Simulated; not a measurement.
# CH4O2SSi: ladder of methods at one geometry

How do the methods compare on CH4O2SSi, in result and in cost? Wanted for CH4O2SSi: a ladder of methods at one geometry. SMILES: O=C[SiH](O)S.

Computed with the Python package of the program. The levels of theory stand in the script.

### 1 The structure

Bond lengths: O1–C2 1.199 Å, C2–Si3 1.850 Å, Si3–O4 1.638 Å, Si3–S5 2.159 Å, C2–H6 1.118 Å, Si3–H7 1.505 Å, O4–H8 1.005 Å, S5–H9 1.374 Å. Angles: O1–C2–Si3 115.0°, O1–C2–H6 127.3°, Si3–C2–H6 117.7°, C2–Si3–O4 117.1°, C2–Si3–S5 109.6°, C2–Si3–H7 113.2°, O4–Si3–S5 103.8°, O4–Si3–H7 107.1°, S5–Si3–H7 104.9°, Si3–O4–H8 109.6°, Si3–S5–H9 97.6°.

The script holds or builds the structure itself.

### 2 The script

Input file ch4o2ssi_methods.py:

```python
from pathlib import Path

import dft as az
import numpy as np

mol = (
    az.Crystal.molecule()
    .atom("O", (-2.0254, 0.4133, -0.2215))
    .atom("C", (-0.9894, 0.9185, -0.5511))
    .atom("Si", (0.4987, -0.1683, -0.3833))
    .atom("O", (0.2335, -1.755, -0.0773))
    .atom("S", (1.6898, 0.4876, 1.2939))
    .atom("H", (-0.8347, 1.9562, -0.9382))
    .atom("H", (1.4233, -0.0937, -1.568))
    .atom("H", (-0.738, -1.9, 0.1369))
    .atom("H", (0.8308, 0.095, 2.2916))
)

job = mol.calculation().basis(gaussian="def2-SVP")

print("functional    E (Ha)        dipole (D)   HOMO (eV)  LUMO (eV)")
for name in ["lda", "b3lyp", "r2scan", "revpbe", "r2scan0", "blyp"]:
    data = job.functional(name).forces().orbitals().run(runs_dir="runs").report
    lines = Path(data["orbitals_path"]).read_text().splitlines()
    field_of = lambda key: [line.split("=")[1].strip() for line in lines if line.startswith(key)]
    orbitals = [(27.211386 * float(e), s, float(n)) for e, s, n in zip(field_of("Ene="), field_of("Spin="), field_of("Occup="))]
    homo = max(e for e, _, n in orbitals if n > 0.5)
    lumo = min(e for e, _, n in orbitals if n < 0.5)
    dipole = 4.803205 * np.linalg.norm(data["charge_distribution"]["dipole_moment_e_ang"])
    print(f"{name:10s} {data['free_energy_ev'] / 27.211386246:14.6f} {dipole:9.3f} {homo:11.3f} {lumo:10.3f}")
```

### 3 The input behind the calls

The package turns the script's settings into the engine's input (first run):

```yaml
crystal:
  periodic: [false, false, false]
  atoms:
    - { symbol: O, position_ang: [-2.0254, 0.4133, -0.2215] }
    - { symbol: C, position_ang: [-0.9894, 0.9185, -0.5511] }
    - { symbol: Si, position_ang: [0.4987, -0.1683, -0.3833] }
    - { symbol: O, position_ang: [0.2335, -1.755, -0.0773] }
    - { symbol: S, position_ang: [1.6898, 0.4876, 1.2939] }
    - { symbol: H, position_ang: [-0.8347, 1.9562, -0.9382] }
    - { symbol: H, position_ang: [1.4233, -0.0937, -1.568] }
    - { symbol: H, position_ang: [-0.738, -1.9, 0.1369] }
    - { symbol: H, position_ang: [0.8308, 0.095, 2.2916] }
basis:
  gaussian:
    orbitals: def2-SVP
hamiltonian:
  xc: lda
output:
  orbitals: {}
  forces: true
```

### 4 Launch

Started as:

```
> python ch4o2ssi_methods.py
```

The program printed:

```text
functional    E (Ha)        dipole (D)   HOMO (eV)  LUMO (eV)
lda           -874.340042     1.236      -5.761     -3.263
b3lyp         -878.350720     1.337      -6.833     -2.174
r2scan        -878.167040     1.342      -6.047     -2.958
revpbe        -878.124715     1.288      -5.651     -2.966
r2scan0       -878.128354     1.444      -7.357     -1.958
blyp          -878.265241     1.204      -5.524     -2.826
```

Run time: 29 s. Hardware: 1 thread of Intel Xeon Platinum 8259CL at 2.50GHz (Skylake/Cascade Lake), shared host; peak memory 0.29 GiB.

### 5 Inputs of later runs

The engine's inputs for some of the other runs:

Run 2, against run 1:

```diff
@@ -17 +17 @@
-  xc: lda
+  xc: b3lyp
```

Run 4, against run 1:

```diff
@@ -17 +17 @@
-  xc: lda
+  xc: revpbe
```

Run 6, against run 1:

```diff
@@ -17 +17 @@
-  xc: lda
+  xc: blyp
```

Lines on the test bed's own set-up are left out of the output.

### 6 The engine's runs

One row for each of the 6 runs:

```
run  functional  energy (eV)  SCF cycles  CPU time (s)
  1         lda  -23792.0046          19           2.4
  2       b3lyp  -23901.1407          18             5
  3      r2scan  -23896.1425          19           6.5
  4      revpbe  -23894.9908          18           3.4
  5     r2scan0  -23895.0898          18           7.1
  6        blyp  -23898.8147          19           3.2
```

Totals under unlike functionals or potentials can't be compared directly.

The fields below are those of run 1.

### 7 The molecule's orbitals and density

The fields below are evaluated on a grid from the run's orbitals.

Frontier orbitals at LDA/def2-SVP, with the share of their density that lies nearest to each atom:

```
orbital  energy (eV)                    lies on
   HOMO        -5.76  O1 38 %; S5 25 %; C2 11 %
   LUMO        -3.26   C2 43 %; O1 34 %; H6 8 %
```

ELF in a plane through or near 4 of the atoms.

Ten even steps from ' ' (0.00) to '@' (1.00):
```
                                                        
                                                        
            ..::--====::..                              
          ::==++########++--                            
        ::++**%%%%@@@@%%##**..        ::::..            
      ::==##%%@@%%%%@@@@%%**..    ..++%%@@##++..        
    ..--**%%%%++****--%%%%++..    ++@@@@@@@@@@++..      
    ..==**%%%%**++++::%%##++::::--##@@@@@@@@@@++..      
      --++##%%%%**++##%%##++++####++**@@@@%%**..        
      ..--**####******++....==%%%%----==**==..          
          ..      ..----....::**%%**++**++::..          
                ::++####**==--------==++--::..          
              --##%%%%**##**::..    ..::::....          
            ..++%%%%##++####--        ..                
              ::++**########==..                        
                ..::::--====::                          
                                                        
                                                        
                                                        
                                                        
```
The map spans 9.2 Å across and 9.0 Å up, centred on the molecule. Atoms in the plane (x, y in Å): C2 (1.4, 0.3), O4 (-0.9, -1.5), S5 (-1.6, 1.4), H6 (2.0, 1.2).

On the surface of density 0.002 e/bohr³ the electrostatic potential runs from -1.16 V near O4 to 2.11 V near H8.

### 8 Results

| quantity | value |
| --- | --- |
| runs compared | 6 |
| HOMO-LUMO gap of the mean field (LDA/def2-SVP) | 2.50 eV |

All 6 runs converged, in 18 to 19 cycles. The geometry is a force-field or estimated start, not a minimum of this method, and the basis set is short of its limit. A lower total doesn't mark the better method: functionals have no common bound, and MP2 and coupled cluster aren't variational. b3lyp holds the VWN-RPA fit, as in Gaussian; the form of ORCA and Turbomole is b3lyp5. Levels such as HOMO and LUMO are orbital energies: with these approximate functionals they aren't the ionisation energy and electron affinity, and their gap isn't the fundamental gap.
